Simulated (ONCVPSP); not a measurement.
# Nickel: generating and testing an ONCV potential

Do these settings give a usable potential? It is generated, then checked for transferability, scattering, ghosts and hardness.

Method: ONCVPSP 4.0.1.1 (patched build), PBE, scalar-relativistic.

## 1. Starting point

The settings as typed:

```
element                 : nickel (Ni, Z = 28)
type                    : optimised norm-conserving Vanderbilt (ONCV)
frozen core             : [Ne]
valence charge          : 18
reference configuration : 3s2 3p6 3d8 4s2
partial waves           : 3s+4s: rc 1.05 bohr, ncon 5, nbas 8, qcut 12.4 1/bohr, 2 projectors; 3p: rc 0.80 bohr, ncon 4, nbas 8, qcut 9.3 1/bohr, 2 projectors, debl 1.5 Ha; 3d: rc 1.00 bohr, ncon 5, nbas 10, qcut 16.2 1/bohr, 2 projectors, debl 2.1 Ha
local potential         : polynomial inside 0.75 bohr (lpopt 5, dvloc0 0 Ha)
core correction         : Teter function, fcfact 5.5, rcfact 1.7
```

The nodes and maxima of the atom's own shells, from an earlier all-electron run, set the scale for the radii.

All-electron outer shells of the reference configuration (PBE, scalar-relativistic, ld1.x):

| shell | level (eV) | outermost node (bohr) | outermost maximum (bohr) |
| --- | --- | --- | --- |
| 2p | -844.68 | – | 0.16 |
| 3s | -111.06 | 0.30 | 0.64 |
| 3p | -71.39 | 0.27 | 0.65 |
| 3d | -8.87 | – | 0.63 |
| 4s | -5.64 | 0.92 | 2.24 |
| 4p | -1.22 | 1.00 | 3.17 |

## 2. Generation

Ni.dat reads:

```
# ATOM AND REFERENCE CONFIGURATION
# atsym  z   nc   nv     iexc    psfile
  Ni 28.00    3    4        4      upf
#
#   n    l    f
    1    0    2.00
    2    0    2.00
    2    1    6.00
    3    0    2.00
    3    1    6.00
    3    2    8.00
    4    0    2.00
#
# PSEUDOPOTENTIAL AND OPTIMIZATION
# lmax
    2
#
#   l,   rc,      ep,       ncon, nbas, qcut
    0    1.05    0.00    5    8   12.40
    1    0.80    0.00    4    8    9.30
    2    1.00    0.00    5   10   16.20
#
# LOCAL POTENTIAL
# lloc, lpopt,  rc(5),   dvloc0
    4    5    0.75    0.00
#
# VANDERBILT-KLEINMAN-BYLANDER PROJECTORs
# l, nproj, debl
    0    2    3.10
    1    2    1.50
    2    2    2.10
#
# MODEL CORE CHARGE
# icmod, fcfact, rcfact
    3    5.50    1.70
#
# LOG DERIVATIVE ANALYSIS
# epsh1, epsh2, depsh
   -6.00    5.00    0.04
#
# OUTPUT GRID
# rlmax, drl
    6.00    0.01
#
# TEST CONFIGURATIONS
# ncnf
    4
# nvcnf
#   n    l    f
    4
    3    0    2.00
    3    1    6.00
    3    2    8.00
    4    0    1.00
#
    4
    3    0    2.00
    3    1    6.00
    3    2    8.00
    4    0    0.00
#
    4
    3    0    2.00
    3    1    6.00
    3    2    7.00
    4    0    0.00
#
    5
    3    0    2.00
    3    1    6.00
    3    2    7.00
    4    0    2.00
    4    1    1.00
#
```

Run with:

```
oncvpsp.x < Ni.dat > Ni.out
```

The output, Ni.out (without the consistency checks and plot data):

```text
ONCVPSP  (Optimized Norm-Conservinng Vanderbilt PSeudopotential)
scalar-relativistic version 4.0.1.1, modified

#   n    l    f        energy (Ha)
    1    0    2.00    -3.0179302E+02
    2    0    2.00    -3.6081658E+01
    2    1    6.00    -3.1041524E+01
    3    0    2.00    -4.0813551E+00
    3    1    6.00    -2.6234603E+00
    3    2    8.00    -3.2611809E-01
    4    0    2.00    -2.0737762E-01

Reference configufation results
  iterations    31
  all-electron total energy (Ha)   -1.52053716D+03

Begin loop to  construct optimized pseudo wave functions
and semi-local pseudopoentials for all angular momenta

Calculating optimized projector #   1

 for l=   0

    Fraction of norm inside rc  0.869750
    Optimizing pswf for qcut=  12.39 a_B^-1,  ecut=  76.78 Ha
    Residual kinetic energy error=  3.03D-05 Ha

    Energy error per electron        Cutoff
         Ha          eV             Ha
         0.01000     0.27211       49.64
         0.00100     0.02721       61.83
         0.00010     0.00272       71.16
         0.00001     0.00027      133.73

Calculating optimized projector #   2

 for l=   0

    Fraction of norm inside rc  0.027763
    Optimizing pswf for qcut=  12.39 a_B^-1,  ecut=  76.78 Ha
    Residual kinetic energy error=  4.59D-06 Ha

    Energy error per electron        Cutoff
         Ha          eV             Ha
         0.01000     0.27211       33.58
         0.00100     0.02721       50.98
         0.00010     0.00272       63.53
         0.00001     0.00027       73.71

WARNING wellstate: negative energy specified for n= 4 l=  1
WARNING scattering state with energy  0.25000000
WARNING will be used for the first projector

   Wellstate for l =  1  n =  4
     eigenvalue =   0.2500
     asymptotic potential =   0.7500
     half-point radius =  3.2685

Calculating optimized projector #   1

 for l=   1

    Fraction of norm inside rc  0.587153
    Optimizing pswf for qcut=   9.28 a_B^-1,  ecut=  43.09 Ha
    Residual kinetic energy error=  9.16D-04 Ha

    Energy error per electron        Cutoff
         Ha          eV             Ha
         0.01000     0.27211       30.42
         0.00100     0.02721       40.93
         0.00010     0.00272      279.54
         0.00001     0.00027      333.67

Calculating optimized projector #   2

 for l=   1

    Fraction of norm inside rc  0.038517
    Optimizing pswf for qcut=   9.28 a_B^-1,  ecut=  43.09 Ha
    Residual kinetic energy error=  9.22D-05 Ha

    Energy error per electron        Cutoff
         Ha          eV             Ha
         0.01000     0.27211       23.33
         0.00100     0.02721       32.32
         0.00010     0.00272       42.70
         0.00001     0.00027      185.23

   Wellstate for l =  2  n =  4
     eigenvalue =   1.7739
     asymptotic potential =   2.2739
     half-point radius =  2.1742

Calculating optimized projector #   1

 for l=   2

    Fraction of norm inside rc  0.603456
    Optimizing pswf for qcut=  16.22 a_B^-1,  ecut= 131.51 Ha
    Residual kinetic energy error=  5.37D-06 Ha

    Energy error per electron        Cutoff
         Ha          eV             Ha
         0.01000     0.27211       85.98
         0.00100     0.02721      103.13
         0.00010     0.00272      116.31
         0.00001     0.00027      127.58

Calculating optimized projector #   2

 for l=   2

    Fraction of norm inside rc  0.129328
    Optimizing pswf for qcut=  16.22 a_B^-1,  ecut= 131.51 Ha
    Residual kinetic energy error=  5.74D-06 Ha

    Energy error per electron        Cutoff
         Ha          eV             Ha
         0.01000     0.27211       82.27
         0.00100     0.02721      101.74
         0.00010     0.00272      116.58
         0.00001     0.00027      128.61

Construct Vanderbilt / Kleinmman-Bylander projectors

B matrix Hermiticity error, ll=   0
   1   2    4.3013E-04

  Orthonormal projector coefficients  2.7501E+01  2.9949E+00

B matrix Hermiticity error, ll=   1
   1   2    3.6703E-04

  Orthonormal projector coefficients  1.1727E+01  3.4490E+00

B matrix Hermiticity error, ll=   2
   1   2    3.3472E-04

  Orthonormal projector coefficients -1.3427E+01 -3.2815E+00

Model core correction analysis
  based on d2Exc/dn_idn_j

d2excae - all-electron derivatives

   -4.366262D-02   -4.047965D-02   -2.932659D-02   -1.880464D-03
   -4.047985D-02   -3.883720D-02   -2.894607D-02   -2.235711D-03
   -2.932700D-02   -2.894630D-02   -2.657990D-02   -6.554948D-03
   -1.880311D-03   -2.235406D-03   -6.553522D-03   -3.205955D-02

d2excps - pseudofunction derivatives with no core correction

   -4.356995D-02   -4.138025D-02   -3.265104D-02   -1.908211D-03
   -4.138035D-02   -3.960908D-02   -3.192089D-02   -2.307006D-03
   -3.265133D-02   -3.192107D-02   -2.845441D-02   -6.732619D-03
   -1.908052D-03   -2.306700D-03   -6.731198D-03   -3.206313D-02

rms 2nd derivative error    1.688508E-03

rmatch, rhocmatch    0.3668   67.7024

Teter function model core charge with specified parameters

d2excps - pseudofunction derivatives with core correction

   -3.864377D-02   -3.658002D-02   -2.860361D-02   -1.583665D-03
   -3.658012D-02   -3.497589D-02   -2.804315D-02   -1.990693D-03
   -2.860385D-02   -2.804330D-02   -2.511188D-02   -6.471282D-03
   -1.583492D-03   -1.990376D-03   -6.469853D-03   -3.204233D-02

rms 2nd derivative error    2.174504E-03

Pseudoatom total energy -170.201582

Diagnostic tests using Vanderbilt-Kleinman-Bylander pseudopotentials
  1 or more projectors used as specified by nproj input data

   l    rcore       rmatch      e in        delta e   norm test  slope test

   0   1.0512465   1.0831647  -4.0813551  -0.0000017   1.0002114   1.0002192
   0   1.0512465   1.0831647  -0.2073776   0.0000099   1.0000932   1.0000759

   1   0.8031477   0.8275330  -2.6234603  -0.0000689   1.0002062   1.0002861
   1   0.8031477   0.8275330   0.2500000   0.0000336   1.0004813   1.0004813

   2   1.0021223   1.0325489  -0.3261181  -0.0000056   1.0001329   1.0001326
   2   1.0021223   1.0325489   1.7738819  -0.0000202   1.0003708   1.0003708

 Testing for bound ghosts
   n   l    E NL Schr. Eq   E Basis Diag.   E Cutoff

   1   0       -4.081357       -4.081325    238.19
   2   0       -0.207368        0.147071    238.19

   2   1       -2.623529       -2.617565    468.13

   3   2       -0.326124       -0.305896    551.54

 Testing for highly-localized positive-energy ghosts
       l    <radius>/rc     E Basis Diag.   E Cutoff

Test configuration 0

   n   l     f        eae           eps        diff
   1   0  2.0000 -301.79302479
   2   0  2.0000  -36.08165790
   2   1  6.0000  -31.04152425
   3   0  2.0000   -4.08135507   -4.08135672   -1.65D-06
   3   1  6.0000   -2.62346029   -2.62352919   -6.89D-05
   3   2  8.0000   -0.32611809   -0.32612373   -5.64D-06
   4   0  2.0000   -0.20737762   -0.20736776    9.86D-06

    Total energies and differences
      AE_ref= -1.52053716D+03  AE_tst= -1.52053716D+03  dif=  0.00D+00
      PS_ref= -1.70201582D+02  PS_tst= -1.70201582D+02  dif= -1.17D-12
      PSP excitation error=  1.17D-12

Test configuration 1

   n   l     f        eae           eps        diff
   1   0  2.0000 -302.12970706
   2   0  2.0000  -36.41105929
   2   1  6.0000  -31.37153017
   3   0  2.0000   -4.41610021   -4.41597134    1.29D-04
   3   1  6.0000   -2.95872329   -2.95862733    9.60D-05
   3   2  8.0000   -0.65871516   -0.65877855   -6.34D-05
   4   0  1.0000   -0.48450941   -0.48447106    3.84D-05

    Total energies and differences
      AE_ref= -1.52053716D+03  AE_tst= -1.52019455D+03  dif=  3.43D-01
      PS_ref= -1.70201582D+02  PS_tst= -1.69858957D+02  dif=  3.43D-01
      PSP excitation error= -1.39D-05

Test configuration 2

   n   l     f        eae           eps        diff
   1   0  2.0000 -302.52322818
   2   0  2.0000  -36.79354193
   2   1  6.0000  -31.75492161
   3   0  2.0000   -4.80484065   -4.80454313    2.98D-04
   3   1  6.0000   -3.34774717   -3.34742797    3.19D-04
   3   2  8.0000   -1.04241554   -1.04257268   -1.57D-04

    Total energies and differences
      AE_ref= -1.52053716D+03  AE_tst= -1.51955692D+03  dif=  9.80D-01
      PS_ref= -1.70201582D+02  PS_tst= -1.69221327D+02  dif=  9.80D-01
      PSP excitation error= -1.24D-05

Test configuration 3

   n   l     f        eae           eps        diff
   1   0  2.0000 -303.27509033
   2   0  2.0000  -37.56643301
   2   1  6.0000  -32.52586860
   3   0  2.0000   -5.53382286   -5.53419609   -3.73D-04
   3   1  6.0000   -4.06840434   -4.06880714   -4.03D-04
   3   2  7.0000   -1.72953876   -1.72942549    1.13D-04

    Total energies and differences
      AE_ref= -1.52053716D+03  AE_tst= -1.51818005D+03  dif=  2.36D+00
      PS_ref= -1.70201582D+02  PS_tst= -1.67844304D+02  dif=  2.36D+00
      PSP excitation error= -1.63D-04

Test configuration 4

   n   l     f        eae           eps        diff
   1   0  2.0000 -302.10576411
   2   0  2.0000  -36.42177835
   2   1  6.0000  -31.37902253
   3   0  2.0000   -4.38657161   -4.38708571   -5.14D-04
   3   1  6.0000   -2.92183820   -2.92252820   -6.90D-04
   3   2  7.0000   -0.59568835   -0.59525872    4.30D-04
   4   0  2.0000   -0.29677667   -0.29681134   -3.47D-05
   4   1  1.0000   -0.09620227   -0.09620945   -7.17D-06

    Total energies and differences
      AE_ref= -1.52053716D+03  AE_tst= -1.52014964D+03  dif=  3.88D-01
      PS_ref= -1.70201582D+02  PS_tst= -1.69814208D+02  dif=  3.87D-01
      PSP excitation error=  1.50D-04
```

Wall time 4.4 s (1 thread of Neoverse-V2, shared host).

The projector energies used in the p channel were -2.623, 0.250 Ha; the program set a typed value aside.

Partial waves on a coarse radial grid (AE all-electron, PS pseudo):

```csv
r (bohr),3d AE,3d PS
0.053,0.0209,0.0048
0.105,0.1049,0.0350
0.158,0.2394,0.1094
0.210,0.3896,0.2288
0.262,0.5358,0.3843
0.315,0.6672,0.5595
0.368,0.7749,0.7267
0.420,0.8567,0.8626
0.473,0.9167,0.9602
0.525,0.9548,1.0139
0.578,0.9758,1.0326
0.630,0.9819,1.0255
0.683,0.9765,1.0036
0.735,0.9626,0.9761
0.788,0.9419,0.9468
0.840,0.9169,0.9180
0.893,0.8882,0.8882
0.945,0.8579,0.8578
0.998,0.8259,0.8258
1.050,0.7939,0.7938
1.102,0.7619,0.7618
1.155,0.7297,0.7296
1.208,0.6980,0.6979
1.260,0.6677,0.6676
1.313,0.6377,0.6376
1.365,0.6094,0.6093
```

Densities times 4π (e/bohr³); a dash where the program caps the true core:

```csv
r (bohr),pseudo valence,true core,model core
0.053,3.221,–,363.9
0.158,15.69,–,303.6
0.262,41.84,357.3,211
0.368,66.72,66.62,118.9
0.473,71.71,11.25,53.55
0.578,60.1,1.814,18.32
0.683,43.32,0.289,4.357
0.788,28.63,0.04569,0.5724
0.893,18.3,0.007206,0.01404
0.998,11.58,0.001149,0.006127
1.102,7.397,0.0001886,0.005016
1.208,4.761,3e-05,0.0002556
1.313,3.158,4.9e-06,0.0002435
```

## 3. The configuration tests of the same run

The tests as a table, with energies relative to 3s2 3p6 3d8 4s2.

| valence configuration | charge | ΔE all-electron (eV) | error AE − PS (meV) |
| --- | --- | --- | --- |
| 3s2 3p6 3d8 4s1 | +1 | 9.323 | -0.4 |
| 3s2 3p6 3d8 4s0 | +2 | 26.674 | -0.3 |
| 3s2 3p6 3d7 4s0 | +3 | 64.140 | -4.4 |
| 3s2 3p6 3d7 4s2 4p1 | 0 | 10.545 | +4.1 |

## 4. Logarithmic derivatives

Taken from the files of the generation run. The phase is arctan(r·R′/R) of the radial function R, unwrapped, with energies in Ha. A pole is an energy at which the radial function vanishes at the test radius. The pseudo phase is shifted by a multiple of π to meet the all-electron one at the reference energy. Levels narrower than the energy grid can be missing from the poles. The last column is the largest difference on the grid between −0.5 and +0.5 Ha.

| channel | radius (bohr) | reference (Ha) | poles AE | poles PS | window around the reference with phases within 0.05 rad (Ha) | largest difference near zero (rad) |
| --- | --- | --- | --- | --- | --- | --- |
| s | 1.06 | -0.21 | -2.29 | -2.29 | the whole range | 0.000 |
| p | 0.81 | -2.62 | 3.95 | 3.95 | the whole range | 0.000 |
| d | 1.01 | -0.33 | 1.94 | 1.94 | the whole range | 0.000 |

Phases (rad) along the scan:

```csv
E (Ha),s AE,s PS,d AE,d PS
-5.96,0.155,0.155,1.140,1.140
-5.40,-0.438,-0.438,1.102,1.102
-4.84,-0.919,-0.919,1.053,1.053
-4.28,-1.197,-1.197,0.989,0.989
-3.72,-1.359,-1.359,0.900,0.900
-3.16,-1.463,-1.463,0.769,0.769
-2.60,-1.538,-1.538,0.565,0.565
-2.04,-1.595,-1.595,0.236,0.236
-1.48,-1.643,-1.643,-0.235,-0.235
-0.92,-1.686,-1.686,-0.707,-0.707
-0.36,-1.726,-1.726,-1.039,-1.039
0.20,-1.766,-1.766,-1.249,-1.249
0.76,-1.808,-1.808,-1.387,-1.387
1.32,-1.854,-1.854,-1.486,-1.486
1.88,-1.907,-1.907,-1.563,-1.563
2.44,-1.971,-1.971,-1.629,-1.629
3.00,-2.052,-2.052,-1.688,-1.688
3.56,-2.159,-2.160,-1.746,-1.746
4.12,-2.308,-2.309,-1.808,-1.808
4.68,-2.521,-2.523,-1.878,-1.878
```

## 5. Convergence and ghost test

From the same output: the cutoffs (Ha) at which the residual kinetic energy of the hardest occupied pseudo-wave falls to 1 and 0.1 mHa per electron are 103 Ha and 280 Ha.

The program's own ghost test: no bound ghost flagged; no localised positive-energy state flagged.

Cutoff (Ha) at which the first wave of each channel reaches a given error (Ha per electron):

```csv
error,s,p,d
1.0e-02,49.6,30.4,86.0
3.2e-03,55.9,34.7,95.1
1.0e-03,61.8,40.9,103.1
3.2e-04,66.4,164.0,110.2
1.0e-04,71.2,279.5,116.3
3.2e-05,77.2,310.7,122.1
1.0e-05,133.7,333.7,127.6
```

## 6. Outcome

| quantity | value |
| --- | --- |
| cutoffs for 1 and 0.1 mHa per electron, occupied waves | 103 Ha and 280 Ha |
| bound ghosts | none found |
| GHOST(+) flags | none at low energy |
| largest test error (AE − PS) | -4.4 meV, for 3s2 3p6 3d7 4s0 |
| largest phase difference near zero energy, channels read | 0.000 rad |
| rms error of d²Exc/dn², without and with the model core | 1.69 and 2.17 mHa |
| projector energies reset by the program | p: -2.623, 0.250 Ha |

The worst unpolarised test, 3s2 3p6 3d7 4s0, is off by 4.4 meV on 64.1 eV; by total energies transferability rates as very good. By its cutoff, 103 Ha for the looser tolerance, it is very hard. The tighter tolerance needs 280 Ha, and converged work needs a cutoff nearer that. At the looser tolerance the 3d wave is the slowest; 3s needs 62 Ha. No bound ghost shows below the valence levels. Near zero energy the phases of the channels with partial waves agree within 0.001 rad.
